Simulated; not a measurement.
# Ti2H: from a guess to a relaxed structure

Aim: relax a trial structure of Ti2H and see where it ends.

Computed with an electronic-structure code (DFT PBE, scalar-relativistic, plane waves, PAW, unless a step's input says otherwise).

### Step 1. The starting structure

The structure is tetragonal, space group P4mm (No. 99). Conventional cell: a = 2.745 Å, b = 2.745 Å, c = 5.792 Å, α = 90.00°, β = 90.00°, γ = 90.00°. Ti (site symmetry 4mm) has 4 H at 2.05 Å and 4 Ti at 2.08 Å in its first shell of neighbours. Ti (site symmetry 4mm) has 1 H at 1.38 Å in its first shell of neighbours. H (site symmetry 4mm) has 5 Ti at 1.38 to 2.05 Å in its first shell of neighbours.

As a file:

```cif
data_structure
_symmetry_space_group_name_H-M 'P4mm'
_symmetry_Int_Tables_number 99
_cell_length_a 2.7455
_cell_length_b 2.7455
_cell_length_c 5.7920
_cell_angle_alpha 90.000
_cell_angle_beta 90.000
_cell_angle_gamma 90.000
_cell_volume 43.66
loop_
_atom_site_label
_atom_site_type_symbol
_atom_site_symmetry_multiplicity
_atom_site_Wyckoff_symbol
_atom_site_fract_x
_atom_site_fract_y
_atom_site_fract_z
_atom_site_occupancy
Ti1 Ti 1 a 0.00000 0.00000 0.13762 1
Ti2 Ti 1 b 0.50000 0.50000 0.01095 1
H1 H 1 b 0.50000 0.50000 0.24945 1
```

Recipe of the guess: random cell by space group and Wyckoff sites (P4mm, No. 99). Lengths come from tabulated atomic sizes and are only a guess.

### Step 2. The guess as it stands, on a coarse mesh

File input.yaml:

```yaml
crystal:
  lattice:
    - [2.74548787, 0.0, 0.0]
    - [0.0, 2.74548787, 0.0]
    - [0.0, 0.0, 5.79195218]
  atoms:
    - { symbol: Ti, position: [0.0, 0.0, 0.13762344] }
    - { symbol: Ti, position: [0.5, 0.5, 0.01095179] }
    - { symbol: H, position: [0.5, 0.5, 0.24945374] }
basis:
  ecutwfc: 420
kpoints:
  mp_grid: { grid: [6, 6, 4] }
hamiltonian:
  xc: pbe
scf:
  occupations: { method: gaussian, width: 0.1 }
  lower_state_search: "off"
output:
  forces: true
  stress: true
  eigenvalues: true
```

Command:

```
$ dft run input.yaml --threads 1 --pin off --max-ram 2560MiB --backend cpu --events-out ev --progress --plain --runs-dir out
```

The program printed, shortened:

```text
[...]
SCF converged after 9 iterations
Free energy (F): -5008.122536 eV
[...]
E sigma→0 (E₀):  -5008.114763 eV
Entropy (-TS):   -0.015547 eV (-5.182 meV/atom)
Fermi energy:    9.699985 eV
[...]
--- Forces (eV/Å), atoms counted from 1 ---
  atom   1  Ti     0.00000000    -0.00000000     4.80034283
  atom   2  Ti    -0.00000000     0.00000000   -12.81701028
  atom   3  H      0.00000000    -0.00000000     8.01722097
[...]
--- Stress (GPa, compression-positive) ---
       64.717191      -0.000000       0.000000
       -0.000000      64.717191      -0.000000
        0.000000      -0.000000      52.220315
  P = ⅓ Tr σ = 60.5516 GPa (605.516 kbar)
--- Band table (eV; the first three rows and the last of 30) ---
  k-point 0: bands = ["-47.2003", "-44.7255", "-23.8956", "-23.8956", "-22.6602", "-22.2856", "-20.3664", "-20.3664", "2.7922", "4.2040", "7.5241", "8.7718", "9.6612", "11.6455", "11.7642", "11.7642", "13.1865"]
[...]
```

It took 5.4 s on 1 thread of AMD EPYC (Zen 3), shared host; peak memory 0.33 GiB.

The probe gives pressure 60.6 GPa, largest force 12.82 eV/Å, gap on this mesh none (metal). A cheap, loose relaxation comes first.

### Step 3. Coarse relaxation

Changes to input.yaml since step 2:

```diff
@@ -22 +22,6 @@
   eigenvalues: true
+relax:
+  adjacent_minimum: "off"
+  f_tol: 0.04
+  max_steps: 70
+  cell: { stress_tol: 0.4 }
```

Command:

```
$ dft run input.yaml --threads 1 --pin off --max-ram 2560MiB --backend cpu --events-out ev --progress --plain --runs-dir out
```

The program printed:

```text
Warning: RAYON_NUM_THREADS=1 ignored (pool sized by the plan → 1); use --threads N
Engine: dft, x86_64-unknown-linux-gnu
Pseudopotentials: kind: paw
Pseudopotential: Ti, paw, valence charge 12, recommended cutoff 420 eV (normal), Ti.paw
Pseudopotential: H, paw, valence charge 1, recommended cutoff 420 eV (normal), H.paw
Functional definition: PBE
  parameter kappa = 0.804
  parameter beta = 0.06672455060314922
  exchange = pbe_x(kappa = kappa, mu = beta*pi^2/3)
  correlation = pbe_c(beta = beta)
Crystal: 3 atoms, lattice volume = 43.658 Å³
Basis set: ecut = 420 eV, 879 PW (Γ), exchange–correlation on 40×40×80 points (8 copies of the dense FFT grid, shifted against one another)
Bands: 17, of which v1, the nominal top of the filled ones, is band 13 counted from 1 (12 counted from 0)
Symmetry: 8 space group operations
Space group: P4mm (ITA 99), of the structure as read, at distance tolerance 3.5e-5 Å
k-points: 30 of 144 (time reversal used)
Non-local potential: Ti, projectors of the file, l = 0: 3, l = 1: 2, l = 2: 3, l = 3: 1
Non-local potential: H, projectors of the file, l = 0: 2, l = 1: 1
PAW form: soft (Blöchl's): semilocal exchange-correlation on the pseudo side does not see the compensation charge
PAW one-centre angular grid: Ti, 590 points (default); XC on 64 Gauss nodes
PAW one-centre angular grid: H, 110 points (default); XC on 64 Gauss nodes
Initial density: superposition of atomic densities (neutral atoms: chi_scale 0, normalization atom), corrected by the library's trained network
Initial wavefunctions: pseudopotential atomic-orbital guess
Functional: x = pbe(κ = 0.804, μ = 0.2195149727645171), c = pbe(β = 0.06672455060314922)
SCF iter   1: F=—  HF=-5008.156938 eV  |F-HF|=—  |Δ(HF+E_count)|=         —  Δρ=2.54e-2  dr2=2.97e-1  ethr=1.77e-3  ⟨swp⟩=6.0  Hψ=2581  notcnv=0
preconditioner: auto → LDOS  [metal: Δε(μ)=0.030 eV  Ē_g=5.048 eV  σ=0.100 eV  W_gap=0.17  n_scr=8 (ndim 8)  ℏωp=16.9 eV  f_vac=0.267  D(μ)=2.80/eV (n_scr^D=30)  β→1.0]
SCF iter   2: F=—  HF=-5008.125652 eV  |F-HF|=—  |Δ(HF+E_count)|=   3.13e-2  Δρ=1.07e-2  dr2=5.57e-2  ethr=1.19e-3  ⟨swp⟩=2.4  Hψ=1021  notcnv=0  defer=6
SCF iter   3: F=—  HF=-5008.125121 eV  |F-HF|=—  |Δ(HF+E_count)|=   5.30e-4  Δρ=6.26e-3  dr2=2.71e-2  ethr=2.23e-4  ⟨swp⟩=2.6  Hψ=989  notcnv=0  defer=6
SCF iter   4: F=—  HF=-5008.122490 eV  |F-HF|=—  |Δ(HF+E_count)|=   2.63e-3  Δρ=1.41e-3  dr2=1.28e-3  ethr=1.09e-4  ⟨swp⟩=2.1  Hψ=758  notcnv=0  defer=6
SCF iter   5: F=—  HF=-5008.122610 eV  |F-HF|=—  |Δ(HF+E_count)|=   1.20e-4  Δρ=7.03e-4  dr2=3.92e-4  ethr=5.11e-6  ⟨swp⟩=2.2  Hψ=830  notcnv=0  defer=6
SCF iter   6: F=—  HF=-5008.122558 eV  |F-HF|=—  |Δ(HF+E_count)|=   5.21e-5  Δρ=1.66e-4  dr2=1.14e-5  ethr=1.57e-6  ⟨swp⟩=2.3  Hψ=715  notcnv=0  defer=6
SCF iter   7: F=—  HF=-5008.122536 eV  |F-HF|=—  |Δ(HF+E_count)|=   2.23e-5  Δρ=6.85e-5  dr2=1.73e-6  ethr=4.55e-8  ⟨swp⟩=2.4  Hψ=751  notcnv=0  defer=6
SCF iter   8: F=—  HF=-5008.122536 eV  |F-HF|=—  |Δ(HF+E_count)|=   3.83e-7  Δρ=2.50e-5  dr2=4.17e-7  ethr=6.93e-9  ⟨swp⟩=2.8  Hψ=822  notcnv=0  defer=6
SCF iter   9: F=-5008.122536 eV  HF=-5008.122536 eV  |F-HF|=4.20e-8  |Δ(HF+E_count)|=   5.16e-9  Δρ=1.10e-5  dr2=6.48e-8  ethr=4.00e-10  ⟨swp⟩=4.9  Hψ=2454  notcnv=0
SCF 1 converged in 9 iterations: F = -5008.122536 eV  dr2 = 6.48e-8
relax step   1: F+E_penalty+E_count = -5008.12253610 eV  Δ(F+E_penalty+E_count) = +0.000e0 eV  max|allowed force component| = 1.282e1 eV/Å  Δτ_max = 0.0000 Å  P = +60.552 GPa  Ω = 43.658 Å³  (9 SCF iters, dr2 threshold 1.00e-7 eV, accepted)
Crystal: 3 atoms, lattice volume = 48.403 Å³
Basis set: ecut = 420 eV, 943 PW (Γ), exchange–correlation on 40×40×80 points (8 copies of the dense FFT grid, shifted against one another)
Initial density: handed on by an earlier stage of this run
Initial wavefunctions: those handed on with the density
SCF iter   1: F=—  HF=-5011.350143 eV  |F-HF|=—  |Δ(HF+E_count)|=         —  Δρ=3.31e-2  dr2=1.65e0  ethr=3.10e-3  ⟨swp⟩=7.5  Hψ=2831  notcnv=0
preconditioner: auto → LDOS  [metal: Δε(μ)=0.064 eV  Ē_g=4.242 eV  σ=0.100 eV  W_gap=0.35  n_scr=16 (ndim 8)  ℏωp=16.0 eV  f_vac=0.297  D(μ)=3.80/eV (n_scr^D=46)  β→1.0]
SCF iter   2: F=—  HF=-5011.090448 eV  |F-HF|=—  |Δ(HF+E_count)|=   2.60e-1  Δρ=2.08e-2  dr2=3.51e-1  ethr=3.10e-3  ⟨swp⟩=2.9  Hψ=1095  notcnv=0  defer=6
SCF iter   3: F=—  HF=-5011.052927 eV  |F-HF|=—  |Δ(HF+E_count)|=   3.75e-2  Δρ=6.92e-3  dr2=5.94e-2  ethr=1.40e-3  ⟨swp⟩=2.4  Hψ=891  notcnv=0  defer=6
SCF iter   4: F=—  HF=-5011.044478 eV  |F-HF|=—  |Δ(HF+E_count)|=   8.45e-3  Δρ=2.35e-3  dr2=5.80e-3  ethr=2.38e-4  ⟨swp⟩=1.8  Hψ=776  notcnv=0  defer=6
SCF iter   5: F=—  HF=-5011.043936 eV  |F-HF|=—  |Δ(HF+E_count)|=   5.42e-4  Δρ=8.42e-4  dr2=3.80e-4  ethr=2.32e-5  ⟨swp⟩=2.1  Hψ=653  notcnv=0  defer=6
SCF iter   6: F=—  HF=-5011.044025 eV  |F-HF|=—  |Δ(HF+E_count)|=   8.98e-5  Δρ=4.20e-4  dr2=1.19e-4  ethr=1.52e-6  ⟨swp⟩=2.1  Hψ=684  notcnv=0  defer=6
SCF iter   7: F=—  HF=-5011.044010 eV  |F-HF|=—  |Δ(HF+E_count)|=   1.55e-5  Δρ=1.80e-4  dr2=2.08e-5  ethr=4.77e-7  ⟨swp⟩=2.0  Hψ=611  notcnv=0  defer=6
SCF iter   8: F=—  HF=-5011.044008 eV  |F-HF|=—  |Δ(HF+E_count)|=   1.76e-6  Δρ=6.07e-5  dr2=2.54e-6  ethr=8.33e-8  ⟨swp⟩=2.1  Hψ=644  notcnv=0  defer=6
SCF iter   9: F=-5011.044009 eV  HF=-5011.044009 eV  |F-HF|=3.80e-9  |Δ(HF+E_count)|=   3.28e-7  Δρ=9.83e-6  dr2=5.62e-8  ethr=1.20e-9  ⟨swp⟩=5.0  Hψ=2424  notcnv=0
SCF 2 converged in 9 iterations: F = -5011.044009 eV  dr2 = 5.62e-8
relax step   2: F+E_penalty+E_count = -5011.04400858 eV  Δ(F+E_penalty+E_count) = -2.921e0 eV  max|allowed force component| = 6.501e0 eV/Å  Δτ_max = 0.1086 Å  P = +31.890 GPa  Ω = 48.403 Å³  energy of the carried Pulay correction = -4.094e-3 eV  (9 SCF iters, dr2 threshold 3.00e-7 eV, accepted)
Crystal: 3 atoms, lattice volume = 55.158 Å³
Basis set: ecut = 420 eV, 1069 PW (Γ), exchange–correlation on 40×40×80 points (8 copies of the dense FFT grid, shifted against one another)
SCF iter   1: F=—  HF=-5013.965521 eV  |F-HF|=—  |Δ(HF+E_count)|=         —  Δρ=4.98e-2  dr2=3.82e0  ethr=3.10e-3  ⟨swp⟩=7.3  Hψ=2984  notcnv=0
preconditioner: auto → LDOS  [metal: Δε(μ)=0.037 eV  Ē_g=3.665 eV  σ=0.100 eV  W_gap=0.21  n_scr=16 (ndim 8)  ℏωp=15.0 eV  f_vac=0.268  D(μ)=3.39/eV (n_scr^D=38)  β→1.0]
SCF iter   2: F=—  HF=-5013.521932 eV  |F-HF|=—  |Δ(HF+E_count)|=   4.44e-1  Δρ=3.51e-2  dr2=1.05e0  ethr=3.10e-3  ⟨swp⟩=3.1  Hψ=1318  notcnv=0  defer=6
SCF iter   3: F=—  HF=-5013.322876 eV  |F-HF|=—  |Δ(HF+E_count)|=   1.99e-1  Δρ=6.91e-3  dr2=4.85e-2  ethr=3.10e-3  ⟨swp⟩=3.0  Hψ=1022  notcnv=0  defer=5
SCF iter   4: F=—  HF=-5013.316568 eV  |F-HF|=—  |Δ(HF+E_count)|=   6.31e-3  Δρ=2.30e-3  dr2=6.86e-3  ethr=1.94e-4  ⟨swp⟩=2.5  Hψ=880  notcnv=0  defer=6
SCF iter   5: F=—  HF=-5013.316116 eV  |F-HF|=—  |Δ(HF+E_count)|=   4.53e-4  Δρ=8.52e-4  dr2=7.27e-4  ethr=2.74e-5  ⟨swp⟩=2.2  Hψ=650  notcnv=0  defer=6
SCF iter   6: F=—  HF=-5013.316122 eV  |F-HF|=—  |Δ(HF+E_count)|=   6.46e-6  Δρ=3.80e-4  dr2=9.82e-5  ethr=2.91e-6  ⟨swp⟩=2.0  Hψ=647  notcnv=0  defer=6
SCF iter   7: F=—  HF=-5013.316396 eV  |F-HF|=—  |Δ(HF+E_count)|=   2.73e-4  Δρ=1.85e-4  dr2=2.61e-5  ethr=3.93e-7  ⟨swp⟩=2.6  Hψ=756  notcnv=0  defer=6
SCF iter   8: F=—  HF=-5013.316393 eV  |F-HF|=—  |Δ(HF+E_count)|=   2.22e-6  Δρ=6.77e-5  dr2=4.39e-6  ethr=1.04e-7  ⟨swp⟩=2.6  Hψ=737  notcnv=0  defer=6
SCF iter   9: F=-5013.316393 eV  HF=-5013.316393 eV  |F-HF|=1.02e-7  |Δ(HF+E_count)|=   2.58e-7  Δρ=1.56e-5  dr2=2.06e-7  ethr=1.20e-9  ⟨swp⟩=5.3  Hψ=2280  notcnv=0
the search or the solves at the SCF's close seem to have found levels that the self-consistency loop had missed (the run counts 1). By its estimate they hold under 1e-12 electrons; where the run keeps them, the occupations were computed again with them
SCF 3 converged in 9 iterations: F = -5013.316393 eV  dr2 = 2.06e-7
relax step   3: F+E_penalty+E_count = -5013.31639295 eV  Δ(F+E_penalty+E_count) = -2.272e0 eV  max|allowed force component| = 4.737e0 eV/Å  Δτ_max = 0.1573 Å  P = +10.886 GPa  Ω = 55.158 Å³  energy of the carried Pulay correction = -9.250e-3 eV  (9 SCF iters, dr2 threshold 3.00e-7 eV, accepted)
[... from here on, the SCF cycles and remarks between the steps are left out ...]
relax step   4: F+E_penalty+E_count = -5014.28938400 eV  Δ(F+E_penalty+E_count) = -9.730e-1 eV  max|allowed force component| = 7.602e-1 eV/Å  Δτ_max = 0.1954 Å  P = -4.769 GPa  Ω = 57.331 Å³  energy of the carried Pulay correction = -1.076e-2 eV  (8 SCF iters, dr2 threshold 3.00e-7 eV, accepted)
relax step   5: F+E_penalty+E_count = -5014.48461355 eV  Δ(F+E_penalty+E_count) = -1.952e-1 eV  max|allowed force component| = 5.188e-1 eV/Å  Δτ_max = 0.0845 Å  P = -5.507 GPa  Ω = 53.639 Å³  energy of the carried Pulay correction = -8.152e-3 eV  (7 SCF iters, dr2 threshold 3.00e-7 eV, accepted)
relax step   6: F+E_penalty+E_count = -5014.70415986 eV  Δ(F+E_penalty+E_count) = -2.195e-1 eV  max|allowed force component| = 6.782e-1 eV/Å  Δτ_max = 0.0844 Å  P = -5.347 GPa  Ω = 49.659 Å³  energy of the carried Pulay correction = -5.109e-3 eV  (7 SCF iters, dr2 threshold 3.00e-7 eV, accepted)
relax step   7: F+E_penalty+E_count = -5014.96094658 eV  Δ(F+E_penalty+E_count) = -2.568e-1 eV  max|allowed force component| = 1.204e0 eV/Å  Δτ_max = 0.0870 Å  P = -4.964 GPa  Ω = 45.975 Å³  energy of the carried Pulay correction = -2.053e-3 eV  (7 SCF iters, dr2 threshold 3.00e-7 eV, accepted)
relax step   8: F+E_penalty+E_count = -5015.27720118 eV  Δ(F+E_penalty+E_count) = -3.163e-1 eV  max|allowed force component| = 1.469e0 eV/Å  Δτ_max = 0.1033 Å  P = -4.271 GPa  Ω = 42.404 Å³  energy of the carried Pulay correction = +1.158e-3 eV  (6 SCF iters, dr2 threshold 3.00e-7 eV, accepted)
relax step   9: F+E_penalty+E_count = -5015.66965424 eV  Δ(F+E_penalty+E_count) = -3.925e-1 eV  max|allowed force component| = 8.465e-1 eV/Å  Δτ_max = 0.1655 Å  P = -3.165 GPa  Ω = 38.577 Å³  energy of the carried Pulay correction = +4.908e-3 eV  (7 SCF iters, dr2 threshold 3.00e-7 eV, accepted)
relax step  10: F+E_penalty+E_count = -5015.74446899 eV  Δ(F+E_penalty+E_count) = -7.481e-2 eV  max|allowed force component| = 1.859e-1 eV/Å  Δτ_max = 0.1773 Å  P = +5.655 GPa  Ω = 34.698 Å³  energy of the carried Pulay correction = +9.086e-3 eV  (7 SCF iters, dr2 threshold 3.00e-7 eV, accepted)
relax step  11: F+E_penalty+E_count = -5015.75741782 eV  Δ(F+E_penalty+E_count) = -1.295e-2 eV  max|allowed force component| = 2.001e-1 eV/Å  Δτ_max = 0.0292 Å  P = -4.274 GPa  Ω = 37.561 Å³  energy of the carried Pulay correction = +5.964e-3 eV  (7 SCF iters, dr2 threshold 3.00e-7 eV, accepted)
relax step  12: F+E_penalty+E_count = -5015.78007160 eV  Δ(F+E_penalty+E_count) = -2.265e-2 eV  max|allowed force component| = 7.806e-2 eV/Å  Δτ_max = 0.0220 Å  P = -0.183 GPa  Ω = 36.315 Å³  energy of the carried Pulay correction = +7.295e-3 eV  (6 SCF iters, dr2 threshold 3.00e-7 eV, accepted)
relax step  13: F+E_penalty+E_count = -5015.78297731 eV  Δ(F+E_penalty+E_count) = -2.906e-3 eV  max|allowed force component| = 3.127e-2 eV/Å  Δτ_max = 0.0230 Å  P = -0.297 GPa  Ω = 36.373 Å³  energy of the carried Pulay correction = +7.232e-3 eV  (6 SCF iters, dr2 threshold 3.00e-7 eV, accepted)
relax step  14: F+E_penalty+E_count = -5015.78101142 eV  Δ(F+E_penalty+E_count) = +1.966e-3 eV  max|allowed force component| = 3.121e-2 eV/Å  Δτ_max = 0.0000 Å  P = -0.405 GPa  Ω = 36.373 Å³  stress off target by 4.32e-1 GPa  SCF on the basis re-selected at this cell (its energy is not comparable with the rows above)  (6 SCF iters)
relax step  15: F+E_penalty+E_count = -5015.78130240 eV  Δ(F+E_penalty+E_count) = -2.910e-4 eV  max|allowed force component| = 6.645e-3 eV/Å  Δτ_max = 0.0048 Å  P = +0.023 GPa  Ω = 36.263 Å³  energy of the carried Pulay correction = +5.030e-5 eV  (6 SCF iters, dr2 threshold 3.00e-7 eV, accepted)
iter 1 solved again at ethr=2.13e-8 eV; its pass at ethr=3.10e-3 eV (dr2=5.34e-6 eV) is discarded
SCF iter   1: F=—  HF=-5015.781378 eV  |F-HF|=—  |Δ(HF+E_count)|=         —  Δρ=6.26e-6  dr2=6.87e-9  ethr=2.13e-8  ⟨swp⟩=2.4  Hψ=3266  notcnv=0
preconditioner: auto → none  [metal: Δε(μ)=0.063 eV  Ē_g=4.004 eV  σ=0.100 eV  W_gap=0.35  n_scr=6 (ndim 8)  ℏωp=18.5 eV  f_vac=0.000  D(μ)=4.13/eV (n_scr^D=50)]
SCF iter   2: F=—  HF=-5015.781265 eV  |F-HF|=—  |Δ(HF+E_count)|=   1.13e-4  Δρ=3.14e-6  dr2=1.20e-9  ethr=7.68e-12  ⟨swp⟩=2.9  Hψ=2021  notcnv=0
iter 3 did not close the SCF: its close was put off for the readings that it lacked (scf_convergence_deferred on its scf_iter line)
SCF iter   3: F=-5015.781265 eV  HF=-5015.781265 eV  |F-HF|=3.62e-10  |Δ(HF+E_count)|=  9.50e-10  Δρ=1.81e-6  dr2=3.56e-10  ethr=4.79e-12  ⟨swp⟩=2.1  Hψ=603  notcnv=0
iter 4 did not close the SCF: its close was put off for the readings that it lacked (scf_convergence_deferred on its scf_iter line)
SCF iter   4: F=-5015.781265 eV  HF=-5015.781265 eV  |F-HF|=3.61e-10  |Δ(HF+E_count)|=  6.05e-10  Δρ=6.66e-7  dr2=4.69e-10  ethr=1.42e-12  ⟨swp⟩=2.1  Hψ=757  notcnv=0
iter 5 did not close the SCF: its close was put off for the readings that it lacked (scf_convergence_deferred on its scf_iter line)
SCF iter   5: F=-5015.781265 eV  HF=-5015.781265 eV  |F-HF|=9.09e-13  |Δ(HF+E_count)|=  7.28e-11  Δρ=1.09e-7  dr2=1.49e-12  ethr=1.42e-12  ⟨swp⟩=2.0  Hψ=654  notcnv=0
SCF iter   6: F=-5015.781265 eV  HF=-5015.781265 eV  |F-HF|=1.82e-12  |Δ(HF+E_count)|=  9.09e-13  Δρ=2.35e-8  dr2=1.21e-13  ethr=1.00e-12  ⟨swp⟩=1.0  Hψ=1140  notcnv=0
SCF 16 converged in 6 iterations: F = -5015.781265 eV  dr2 = 1.21e-13
relax step  16: F+E_penalty+E_count = -5015.78126521 eV  Δ(F+E_penalty+E_count) = +3.719e-5 eV  max|allowed force component| = 6.640e-3 eV/Å  Δτ_max = 0.0000 Å  P = +0.024 GPa  Ω = 36.263 Å³  stress off target by 3.50e-2 GPa  SCF on the basis re-selected at this cell (its energy is not comparable with the rows above)  (6 SCF iters)
basis re-selected at this cell: Δ(F+E_penalty+E_count) = +3.719e-5 eV, ΔP = +0.000 GPa vs the last step (what re-selecting the basis moved, of the pressure what is left beyond the Pulay correction that the steps carried, after the strain that the cell walked since its last selection, with what the two solves' SCF thresholds leave and, on support functions, any second-order correction that the steps lacked; it is no measure of the basis error at this ecutwfc). This SCF's stress stands 3.50e-2 GPa from its target on what of the cell is left free (relax.cell.stress_tol is 4.00e-1 GPa) and its largest allowed force component is 6.64e-3 eV/Å (relax.f_tol is 4.00e-2 eV/Å): within both
SCF converged after 6 iterations
Free energy (F): -5015.781265 eV
Harris-Foulkes:  -5015.781265 eV  (|F-HF|=1.82e-12)
Internal energy: -5015.760637 eV  (E = F + TS)
E sigma→0 (E₀):  -5015.770951 eV
Entropy (-TS):   -0.020629 eV (-6.876 meV/atom)
Fermi energy:    13.088415 eV
--- Per-component energies (eV) ---
  E_band       = -315.306650
  E_kinetic    = 560.644147
  E_local      = -1648.919503  (includes V_loc(G=0)·N_el)
  E_nonlocal   = 17.896406
  E_hartree    = 677.467929
  E_xc         = -204.930963
  E_vxc        = -256.909968  (∫ρ·V_xc dr)
  E_paw        = -2096.080865  (= ΣΔE_a)
  E_vpaw       = -342.952643  (= ΣTr[D̂ρ^β])
  E_aug_tail   = -0.000944  (compensation charges beyond the density's cutoff)
  E_ewald      = -2321.836843
  E_smearing   = -0.020629  (= −TS)
  E_closure    = -0.000000  (closes the sum)
  Σ components = -5015.781265   (vs F -5015.781265, Δ=0.00e0)
--- Forces (eV/Å), atoms counted from 1 ---
  atom   1  Ti     0.00000000     0.00000000    -0.00663976
  atom   2  Ti    -0.00000000     0.00000000     0.00383906
  atom   3  H     -0.00000000     0.00000000     0.00280176
  max |Σ_I F_I| component: 1.07e-6 eV/Å
--- Stress (GPa, compression-positive) ---
        0.017942       0.000000       0.000000
        0.000000       0.017942       0.000000
        0.000000       0.000000       0.035017
  P = ⅓ Tr σ = 0.0236 GPa (0.236 kbar)
--- Band table (eV; the first three rows and the last of 30) ---
  k-point 0: bands = ["-43.5841", "-43.4853", "-20.0272", "-19.5893", "-19.5893", "-19.5242", "-19.4736", "-19.4736", "4.3946", "9.3413", "11.5410", "13.0375", "13.3040", "14.3898", "14.4957", "14.4957", "16.1296"]
  k-point 1: bands = ["-43.5726", "-43.4970", "-19.9629", "-19.5941", "-19.5744", "-19.5744", "-19.4887", "-19.4887", "4.6666", "9.2045", "11.7152", "12.8033", "12.8063", "13.9947", "14.7411", "14.7411", "16.1847"]
  k-point 2: bands = ["-43.5554", "-43.5143", "-19.8507", "-19.7119", "-19.5496", "-19.5496", "-19.5137", "-19.5137", "4.9917", "8.9289", "12.0350", "12.4248", "12.6943", "13.4224", "15.2788", "15.2788", "15.5973"]
  k-point 29: bands = ["-43.4174", "-43.3745", "-20.0340", "-20.0340", "-19.9675", "-19.9675", "-19.7122", "-19.5961", "6.5940", "11.3599", "12.5589", "12.5589", "13.0557", "13.0557", "14.5084", "15.1052", "17.3229"]
--- Relaxed structure (14 steps of the walk, 14 accepted, 2 SCFs on fresh bases) ---
  F+E_penalty+E_count = -5015.78126521 eV   max|allowed force component| = 6.640e-3 eV/Å   (the final SCF, on the basis selected at the relaxed cell)
  cell:  # Å, volume = 36.2626 Å³
    - [2.779593703994346, -2.7593027512087458e-33, -9.832451161722502e-17]
    - [-2.3088043428481342e-33, 2.779593703994346, -1.36275768529085e-32]
    - [-2.0742793134570362e-16, -2.8749088394741636e-32, 4.69349068263484]
  atoms:
    - { symbol: Ti, position: [7.24936608448261e-17, -4.676594314212596e-35, 0.31449023860298736] }
    - { symbol: Ti, position: [0.5, 0.5, -0.16965655830969154] }
    - { symbol: H, position: [0.5, 0.5, 0.2531952897067043] }
```

Run time: 88 s. Hardware: 1 thread of AMD EPYC (Zen 3), shared host; peak memory 0.35 GiB.

Step by step:

```
step  E - E(step 1) (eV/cell)  largest force component (eV/Å)  pressure (GPa)  volume (Å³)
   1                   0.0000                         12.8172           60.55        43.66
   2                  -2.9215                          6.5013           31.89        48.40
   3                  -5.1939                          4.7371           10.89        55.16
   4                  -6.1668                          0.7602           -4.77        57.33
   5                  -6.3621                          0.5188           -5.51        53.64
   6                  -6.5816                          0.6782           -5.35        49.66
   7                  -6.8384                          1.2040           -4.96        45.98
   8                  -7.1547                          1.4691           -4.27        42.40
   9                  -7.5471                          0.8465           -3.17        38.58
  10                  -7.6219                          0.1859            5.66        34.70
  11                  -7.6349                          0.2001           -4.27        37.56
  12                  -7.6575                          0.0781           -0.18        36.31
  13                  -7.6604                          0.0313           -0.30        36.37
  14                  -7.6585                          0.0312           -0.40        36.37
  15                  -7.6588                          0.0066            0.02        36.26
  16                  -7.6587                          0.0066            0.02        36.26
```

Step 1 is the start. Steps 14, 16 each repeat the geometry before them on a plane-wave basis chosen anew, so the energy can jump there without any move.

|  | before | after | change |
| --- | --- | --- | --- |
| a (Å) | 2.745 | 2.780 | +1.2 % |
| b (Å) | 2.745 | 2.780 | +1.2 % |
| c (Å) | 5.792 | 4.693 | -19.0 % |
| volume (Å³/atom) | 14.55 | 12.09 | -16.9 % |
| shortest distance (Å) | 1.381 | 1.985 | +43.7 % |
| space group (0.01 Å) | P4mm | P4mm | same |

The run keeps the 8 symmetry operations of the start, so it could not have lowered the symmetry.

[end of part 1 of 2]
